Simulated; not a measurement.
# CdHgTe2: the cost of one run

Computed with an electronic-structure code (DFT PBE, scalar-relativistic, plane waves, PAW, unless a step's input says otherwise).

1 further run of the same task is left out (it didn't finish). Runs told in other sessions of the task aren't counted.

### Step 1. Starting point

Symmetry: P-4m2, No. 115, tetragonal system. Conventional cell: a = 4.695 Å, b = 4.695 Å, c = 6.622 Å, α = 90.00°, β = 90.00°, γ = 90.00°. Cd (site symmetry -4m2) has 4 Te at 2.87 Å in its first shell of neighbours. Around Hg (site symmetry -4m2) lie 4 Te at 2.88 Å. Te (site symmetry 2mm) has 2 Cd at 2.87 Å and 2 Hg at 2.88 Å in its first shell of neighbours.

As a file:

```xyz
4
Lattice="4.6950 0.0000 0.0000 0.0000 4.6950 0.0000 0.0000 0.0000 6.6216" Properties=species:S:1:pos:R:3 pbc="T T T"
Cd    2.3475    2.3475    3.3108
Hg    0.0000    0.0000    0.0000
Te    2.3475    0.0000    1.6663
Te    0.0000    2.3475    4.9553
```

It is the end of an earlier relaxation with the same method, from a generated guess; it needn't be the stable form of this composition. At a tolerance of 0.05 Å it has space group P-4m2 (No. 115); it has 36.49 Å³/atom, an uncorrected energy of -0.32 eV/atom over the elements.

### Step 2. Bands, states and charges

The input, input.yaml:

```yaml
crystal:
  lattice:
    - [4.6949912, 0.0, 0.0]
    - [0.0, 4.6949912, 0.0]
    - [0.0, 0.0, 6.6215812]
  atoms:
    - { symbol: Cd, position: [0.5, 0.5, 0.5] }
    - { symbol: Hg, position: [0.0, 0.0, 0.0] }
    - { symbol: Te, position: [0.5, 0.0, 0.251647] }
    - { symbol: Te, position: [0.0, 0.5, 0.748353] }
basis:
  ecutwfc: 420
kpoints:
  mp_grid: { grid: [10, 10, 8] }
  band_path:
    path:
      - [[0.0, 0.0, 0.0], [0.0, 0.5, 0.0], [0.5, 0.5, 0.0], [0.0, 0.0, 0.0], [0.0, 0.0, 0.5], [0.0, 0.5, 0.5], [0.5, 0.5, 0.5], [0.0, 0.0, 0.5]]
      - [[0.0, 0.5, 0.0], [0.0, 0.5, 0.5]]
      - [[0.5, 0.5, 0.0], [0.5, 0.5, 0.5]]
    npoints: 14
hamiltonian:
  xc: pbe
scf:
  occupations: { method: gaussian, width: 0.1 }
  n_extra_bands: 10
output:
  forces: true
  stress: true
  eigenvalues: true
  populations: true
  dos: { projected: true, de: 0.02, nscf_kmesh: { grid: [12, 12, 10] } }
  bader: true
  write_density: true
  write_potential: true
  elf: true
  volumetric_format: npy
```

Run with:

```sh
$ dft run input.yaml --threads 1 --pin off --max-ram 3072MiB --backend cpu --events-out ev --progress --plain --runs-dir out
```

What time and memory should one allow on 1 thread of Intel Xeon 6975P-C (Granite Rapids), shared host?

About 1.7 min, with a peak of 1 GiB.
